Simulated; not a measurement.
# CdOs3: one candidate structure

Where does CdOs3 go from the start given, Ni3Sn (D0_19) type (P6_3/mmc, No. 194)?

Method: DFT PBE, scalar-relativistic, plane waves, PAW.

## Step 1: Starting point

Symmetry: P6_3/mmc, No. 194, hexagonal system. Conventional cell: a = 5.710 Å, b = 5.710 Å, c = 4.583 Å, α = 90.00°, β = 90.00°, γ = 120.00°. Around Cd (site symmetry -6m2) lie 12 Os at 2.82 to 2.86 Å. Os (site symmetry mm2) is surrounded by 4 Cd at 2.82 to 2.86 Å and 8 Os at 2.82 to 2.86 Å.

As a file:

```cif
data_structure
_symmetry_space_group_name_H-M 'P6_3/mmc'
_symmetry_Int_Tables_number 194
_cell_length_a 5.7102
_cell_length_b 5.7102
_cell_length_c 4.5833
_cell_angle_alpha 90.000
_cell_angle_beta 90.000
_cell_angle_gamma 120.000
_cell_volume 129.42
loop_
_atom_site_label
_atom_site_type_symbol
_atom_site_symmetry_multiplicity
_atom_site_Wyckoff_symbol
_atom_site_fract_x
_atom_site_fract_y
_atom_site_fract_z
_atom_site_occupancy
Cd1 Cd 2 c 0.33333 0.66667 0.25000 1
Os1 Os 6 h 0.83300 0.66600 0.25000 1
```

This is candidate A: Ni3Sn (D0_19) type (P6_3/mmc, No. 194).

## Step 2: A first look at the start (candidate A)

input.yaml reads:

```yaml
crystal:
  lattice:
    - [5.7102042608, 0.0, 0.0]
    - [-2.8551021304, 4.9451819506, 0.0]
    - [0.0, 0.0, 4.5833199599]
  atoms:
    - { symbol: Cd, position: [0.3333333333, 0.6666666667, 0.25] }
    - { symbol: Cd, position: [0.6666666667, 0.3333333333, 0.75] }
    - { symbol: Os, position: [0.833, 0.666, 0.25] }
    - { symbol: Os, position: [0.167, 0.833, 0.75] }
    - { symbol: Os, position: [0.334, 0.167, 0.25] }
    - { symbol: Os, position: [0.167, 0.334, 0.75] }
    - { symbol: Os, position: [0.833, 0.167, 0.25] }
    - { symbol: Os, position: [0.666, 0.833, 0.75] }
basis:
  ecutwfc: 420
kpoints:
  mp_grid: { grid: [6, 6, 4] }
hamiltonian:
  xc: pbe
scf:
  occupations: { method: gaussian, width: 0.1 }
  lower_state_search: "off"
output:
  forces: true
  stress: true
  eigenvalues: true
```

On the command line:

```bash
$ dft run input.yaml --threads 1 --pin off --max-ram 2560MiB --backend cpu --events-out ev --progress --plain --runs-dir out
```

The program printed (excerpt; [...] marks lines left out):

```text
[...]
SCF converged after 6 iterations
Free energy (F): -84809.563496 eV
[...]
E sigma→0 (E₀):  -84809.532542 eV
Entropy (-TS):   -0.061909 eV (-7.739 meV/atom)
Fermi energy:    21.398376 eV
[...]
--- Forces (eV/Å), atoms counted from 1 ---
  atom   1  Cd     0.00000000     0.00000000     0.00000000
  atom   2  Cd    -0.00000000     0.00000000     0.00000000
  atom   3  Os     0.00000000     0.15751743     0.00000000
  atom   4  Os    -0.13641409     0.07875871     0.00000000
  atom   5  Os    -0.13641409    -0.07875871     0.00000000
  atom   6  Os    -0.00000000    -0.15751743     0.00000000
  atom   7  Os     0.13641409    -0.07875871     0.00000000
  atom   8  Os     0.13641409     0.07875871     0.00000000
[...]
--- Stress (GPa, compression-positive) ---
      -10.298125       0.000000       0.000000
       -0.000000     -10.298125       0.000000
        0.000000       0.000000     -13.066748
  P = ⅓ Tr σ = -11.2210 GPa (-112.210 kbar)
--- Band table (eV; the first three rows and the last of 21) ---
[...]
```

Wall time 8.5 s (1 thread of Intel Xeon 6975P-C (Granite Rapids), shared host); peak memory 0.51 GiB.

Read-out: pressure -11.2 GPa, largest force 0.16 eV/Å, gap on this mesh none (metal). With stress or forces this large, a rough relaxation on a coarse mesh goes ahead of the careful one.

[end of part 1 of 4]
